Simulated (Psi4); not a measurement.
# GaF (SMILES [F][Ga]): MP2/def2-TZVP (density fitting, density fitting for correlation, sweep point 3)

What is the vertical ionisation energy of GaF at MP2/def2-TZVP (density fitting, density fitting for correlation, sweep point 3)? 

The calculation is run with Psi4 1.11.

### Step 1. The system as given

The species is GaF (2 atoms), meant as a singlet with charge 0. As SMILES, `[F][Ga]`. Geometry: a GFN2-xTB relaxation, a rough one for these elements and not checked as a minimum.

Bond lengths: F1–Ga2 1.799 Å.

### Step 2. A single-point energy at MP2/def2-TZVP (density fitting, density fitting for correlation, sweep point 3)

Contents of calc.dat:

```
memory 1600 mb

molecule mol {
  0 1
  F      0.000000     0.000000     0.000000
  Ga     0.000000     0.000000     1.799150
  symmetry c1
}

set globals {
  reference rhf
  puream true
  scf_type df
  num_frozen_docc 10
}

energy_value, wavefunction = energy("mp2/def2-TZVP", return_wfn=True)
print_variables()
```

The run is started by

```sh
$ psi4 calc.dat calc.out -n 1
```

calc.out:

```text
[...]
  Running in c1 symmetry.
[...]
  Nuclear repulsion =   82.061218784942895
[...]
  Multiplicity = 1
[...]
  Nalpha       = 20
  Nbeta        = 20
[...]
    Number of basis functions: 79
[...]
   @DF-RHF iter   1: -2021.46726053004340   -3.57239e+00   3.58052e-02 DIIS/ADIIS
[...]
   @DF-RHF iter  11: -2022.78953541310102   -1.27329e-11   5.65973e-09 DIIS
[...]
    Orbital Energies [Eh]
    ---------------------
    Doubly Occupied:
       1A   -378.825777     2A    -48.175843     3A    -42.502541
       4A    -42.502541     5A    -42.500669     6A    -26.213686
       7A     -6.404844     8A     -4.495483     9A     -4.495483
      10A     -4.490310    11A     -1.493188    12A     -1.208033
      13A     -1.208033    14A     -1.203027    15A     -1.203027
      16A     -1.198891    17A     -0.630207    18A     -0.574031
      19A     -0.574031    20A     -0.367761
[...]
  @DF-RHF Final Energy: -2022.78953541310102
   => Energetics <=
    Nuclear Repulsion Energy =             82.0612187849428949
    One-Electron Energy =               -2989.1666935999414818
    Two-Electron Energy =                 884.3159394018977082
    Total Energy =                      -2022.7895354131010208
[...]
 Multipole Moments:
 ------------------------------------------------------------------------------------
     Multipole            Electronic (a.u.)      Nuclear  (a.u.)        Total (a.u.)
 ------------------------------------------------------------------------------------
 L = 1.  Multiply by 2.5417464519 to convert [e a0] to [Debye]
 Dipole X            :          0.0000000            0.0000000            0.0000000
 Dipole Y            :          0.0000000            0.0000000            0.0000000
 Dipole Z            :          2.1515396           -1.2134090            0.9381307
 Magnitude           :                                                    0.9381307
[...]
```

It took 2.3 s on 1 thread of Intel Xeon Platinum 8259CL at 2.50GHz (Skylake/Cascade Lake), shared host; peak memory 0.25 GiB.

### Step 3. The doublet cation

Contents of input.dat:

```
memory 1.6 GB

molecule {
  1 2
  F      0.000000     0.000000     0.000000
  Ga     0.000000     0.000000     1.799150
  units angstrom
  symmetry c1
}

set globals {
  basis           def2-TZVP
  reference       uhf
  puream          true
  scf_type        df
  num_frozen_docc 10
  maxiter         150
}

e_tot, wfn = energy("mp2", return_wfn=True)
```

The run is started by

```sh
$ psi4 -i input.dat -o output.dat -n 1
```

output.dat:

```text
[...]
  Running in c1 symmetry.
[...]
  Nuclear repulsion =   82.061218784942895
[...]
  Multiplicity = 2
[...]
  Nalpha       = 20
  Nbeta        = 19
[...]
    Number of basis functions: 79
[...]
   @DF-UHF iter   1: -2021.28444577703090   -3.38958e+00   3.45523e-02 DIIS/ADIIS
[...]
   @DF-UHF iter  14: -2022.44409462852605   -6.36646e-12   5.29994e-09 DIIS
[...]
   @S^2 Observed:                7.645855889E-01
[...]
    Orbital Energies [Eh]
    ---------------------
    Alpha Occupied:
       1A   -379.188079     2A    -48.534175     3A    -42.860976
       4A    -42.860976     5A    -42.858779     6A    -26.509265
       7A     -6.765803     8A     -4.855662     9A     -4.855662
      10A     -4.849343    11A     -1.782918    12A     -1.568264
      13A     -1.568264    14A     -1.561212    15A     -1.561212
      16A     -1.553755    17A     -0.927227    18A     -0.850487
      19A     -0.850487    20A     -0.723560
    Alpha Virtual:
      21A     -0.223117    22A     -0.223117    23A     -0.122546
      24A      0.033758    25A      0.046442    26A      0.046442
[...]
  @DF-UHF Final Energy: -2022.44409462852605
   => Energetics <=
    Nuclear Repulsion Energy =             82.0612187849428949
    One-Electron Energy =               -2975.7785350250860574
    Two-Electron Energy =                 871.2732216116171458
    Total Energy =                      -2022.4440946285260452
  UHF NO Occupations:
  HONO-2 :   18  A 1.9998483
  HONO-1 :   19  A 1.9932099
[...]
 Multipole Moments:
 ------------------------------------------------------------------------------------
     Multipole            Electronic (a.u.)      Nuclear  (a.u.)        Total (a.u.)
 ------------------------------------------------------------------------------------
 L = 1.  Multiply by 2.5417464519 to convert [e a0] to [Debye]
 Dipole X            :          0.0000000            0.0000000            0.0000000
 Dipole Y            :          0.0000000            0.0000000            0.0000000
 Dipole Z            :          3.0786992           -1.2134090            1.8652902
 Magnitude           :                                                    1.8652902
[...]
```

Run time: 2.5 s. Hardware: 1 thread of Intel Xeon Platinum 8259CL at 2.50GHz (Skylake/Cascade Lake), shared host; peak memory 0.24 GiB.

### Step 4. Summary of results

Level: MP2/def2-TZVP (density fitting, density fitting for correlation, sweep point 3), 10 core orbitals frozen.

```
                                                                  quantity           value
                                                 singlet GaF: total energy  -2023.24224 Eh
                          singlet GaF: HOMO energy (Hartree–Fock orbitals)       -10.01 eV
                          singlet GaF: LUMO energy (Hartree–Fock orbitals)         1.13 eV
                        singlet GaF: HOMO–LUMO gap (Hartree–Fock orbitals)        11.14 eV
                 singlet GaF: correlation energy (10 core orbitals frozen)      -452.7 mEh
                                              doublet cation: total energy  -2022.86505 Eh
doublet cation: HOMO energy (Hartree–Fock orbitals) (highest over α and β)       -19.69 eV
 doublet cation: LUMO energy (Hartree–Fock orbitals) (lowest over α and β)        -8.83 eV
              doublet cation: correlation energy (10 core orbitals frozen)      -421.0 mEh
                         doublet cation: ⟨S²⟩ of the reference determinant           0.765
                        vertical ionisation energy (to the doublet cation)       10.264 eV
```

What this shows: The vertical ionisation energy comes to 10.26 eV (237 kcal/mol).
